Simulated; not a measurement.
# HfN-TaN mixtures: a scan of ordered alloys across composition

Computed with the DFT code, driven from Python.

Run as a notebook:

**Cell 1**
```python
from collections import Counter
from dataclasses import dataclass
import warnings

import dft as az
import numpy as np
from tabulate import tabulate


@dataclass
class Settings:
    kspacing: float = 0.33
    occupations: str = "fermi_dirac"
    smearing_width: float = 0.1
```

**Cell 2**
```python
settings = Settings()
```

**Cell 3**
```python
def rocksalt(a_site, b_site, a):
    return (
        az.Lattice.fcc(a)
        .space_group(225)
        .atom(a_site, (0, 0, 0))
        .atom(b_site, (0.5, 0.5, 0.5))
        .primitive()
    )
```

**Cell 4**
```python
A_FIRST, A_LAST = 4.51, 4.36
```

**Cell 5**
```python
def run_phase(name, crystal):
    calc = crystal.calculation()
    calc = calc.basis(31 * az.Ry)
    calc = calc.kpoints(spacing=settings.kspacing).occupations(settings.occupations, width=settings.smearing_width)
    calc = calc.band_table()
    calc = calc.relax(force_tolerance=0.02, max_steps=40, cell=True)
    return calc.run(threads=1)
```

**Cell 6**
```python
def volume_per_atom(outcome):
    return abs(np.linalg.det(outcome.lattice.cell_ang)) / len(outcome.lattice.sites)
```

**Cell 7**
```python
def counts(outcome):
    return Counter(site.symbol for site in outcome.lattice.sites)
```

**Cell 8**
```python
warnings.simplefilter("ignore")
```

**Cell 9**
```python
phases = {}
for k in range(4 + 1):
    a = A_FIRST + (A_LAST - A_FIRST) * k / 4
    cell = rocksalt("Hf", "N", a).conventional().resolved()
    sites = [site.position for site in cell.sites if site.symbol == "Hf"]
    for position in sites[:k]:
        cell = cell.substitution("Ta", at=position, replaces="Hf")
    phases[f"Hf{4 - k}Ta{k}"] = cell.resolved()
```

**Cell 10**
```python
done = {}
for name, crystal in phases.items():
    done[name] = run_phase(name, crystal)
    print(f"{name}: {done[name].report['energy_sigma0_ev']:.4f} eV, {len(done[name].lattice.sites)} atoms")
```
Output:
```text
Hf4Ta0: -64434.6443 eV, 8 atoms
Hf3Ta1: -58643.7263 eV, 8 atoms
Hf2Ta2: -52853.0702 eV, 8 atoms
Hf1Ta3: -47062.5133 eV, 8 atoms
Hf0Ta4: -41271.8054 eV, 8 atoms
```

**Cell 11**
```python
# x is the share of the second element on the mixed sites; both end members stand on this same lattice
x = {name: counts(o)["Ta"] / (counts(o)["Hf"] + counts(o)["Ta"]) for name, o in done.items()}
first, last = min(x, key=x.get), max(x, key=x.get)
energy = {name: o.report["energy_sigma0_ev"] / len(o.lattice.sites) for name, o in done.items()}
volume = {name: volume_per_atom(o) for name, o in done.items()}
rows = []
for name in sorted(done, key=x.get):
    line = lambda table: (1 - x[name]) * table[first] + x[name] * table[last]
    rows.append((name, x[name], 1000 * (energy[name] - line(energy)), volume[name], 100 * (volume[name] / line(volume) - 1)))
print(tabulate(rows, headers=["cell", "x(Ta)", "E_mix (meV/atom)", "V (A^3/atom)", "excess V (%)"], floatfmt=".4f", tablefmt="plain"))
```
Output:
```text
cell      x(Ta)    E_mix (meV/atom)    V (A^3/atom)    excess V (%)
Hf4Ta0   0.0000              0.0000         11.7690          0.0000
Hf3Ta1   0.2500             26.0324         11.5147         -0.0172
Hf2Ta2   0.5000             19.3312         11.2495         -0.1318
Hf1Ta3   0.7500              0.2272         10.9894         -0.2059
Hf0Ta4   1.0000              0.0000         10.7598          0.0000
```

What to keep in mind:
- Total energies depend on the potentials; only differences at equal settings carry meaning.
- Spin is left out of this run.
- For the metals among these phases the mesh is modest: differences between phases can be off by up to 40 meV an atom.
- Spin-orbit coupling, which matters for elements this heavy, is left out.
- No functional is typed, so the default, PBE, holds.
- These are small ordered cells, with both end members on the same lattice, which need not be their own; they aren't random solutions. Differences under about 40 meV an atom lie within the error of mesh and functional.
- The cells are prototypes set up for this calculation and needn't exist.
- It ran for 2.2 min on 1 thread of Intel(R) Xeon(R) CPU @ 2.60GHz (Ice Lake), with other jobs on the host, peak memory 0.55 GiB.
